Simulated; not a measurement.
# NiCl2: the cost of one run

Program: an electronic-structure code. Level of theory: DFT PBE+U (U_eff = 6.2 eV on Ni 3d), scalar-relativistic, plane waves, PAW. These are calculated values, not measurements.

The COD entry's cell or inner coordinates are ideal or old and differ from later refinements, so a difference from it is no clean test against experiment.

These runs use a low cutoff (300 eV) and a coarse mesh on purpose, to show what cheap settings give: their numbers aren't properties of the material.

The runs add the D3(BJ) dispersion term to the functional named.

### Step 1. Starting point

Symmetry: R-3m, No. 166, trigonal system. Conventional cell: a = 3.543 Å, b = 3.543 Å, c = 17.335 Å, α = 90.00°, β = 90.00°, γ = 120.00°. Ni (site symmetry -3m) is surrounded by 6 Cl at 2.50 Å. Around Cl (site symmetry 3m) lie 3 Ni at 2.50 Å.

Coordinates:

```cif
data_structure
_symmetry_space_group_name_H-M 'P 1'
_symmetry_Int_Tables_number 1
_cell_length_a 6.1297
_cell_length_b 6.1297
_cell_length_c 6.1297
_cell_angle_alpha 33.596
_cell_angle_beta 33.596
_cell_angle_gamma 33.596
_cell_volume 62.82
loop_
_atom_site_label
_atom_site_type_symbol
_atom_site_fract_x
_atom_site_fract_y
_atom_site_fract_z
_atom_site_occupancy
Ni1 Ni 0.00000 0.00000 0.00000 1
Cl1 Cl 0.25000 0.25000 0.25000 1
Cl2 Cl 0.75000 0.75000 0.75000 1
```

Starting moments: Ni 2.00 μB.

### Step 2. First run, at the start cell

File input.yaml:

```yaml
crystal:
  lattice:
    - [1.7715, 1.0227760019, 5.7783333333]
    - [-1.7715, 1.0227760019, 5.7783333333]
    - [0.0, -2.0455520037, 5.7783333333]
  atoms:
    - { symbol: Ni, position: [0.0, 0.0, 0.0], spin: 2.0 }
    - { symbol: Cl, position: [0.25, 0.25, 0.25] }
    - { symbol: Cl, position: [0.75, 0.75, 0.75] }
basis:
  ecutwfc: 300
  ecutrho_ratio: 4
kpoints:
  mp_grid: { grid: [5, 5, 5] }
hamiltonian:
  xc: pbe
  hubbard: { sites: [{ species: Ni, l: d, u_eff: 6.2 }] }
  dispersion: d3bj
scf:
  occupations: { method: gaussian, width: 0.05 }
output:
  forces: true
  stress: true
  eigenvalues: true
  populations: true
  hubbard: { sites: [{ species: Ni, l: d }] }
magnetization:
  spin_polarized: true
```

Started as:

```sh
$ dft run input.yaml --threads 2 --pin off --max-ram 5120MiB --backend cpu --events-out ev --progress --plain --runs-dir out
```

What time and memory should one allow on 2 threads of Intel Xeon Platinum 8488C (Sapphire Rapids), shared host?

About 7.1 s, with a peak of 0.49 GiB.
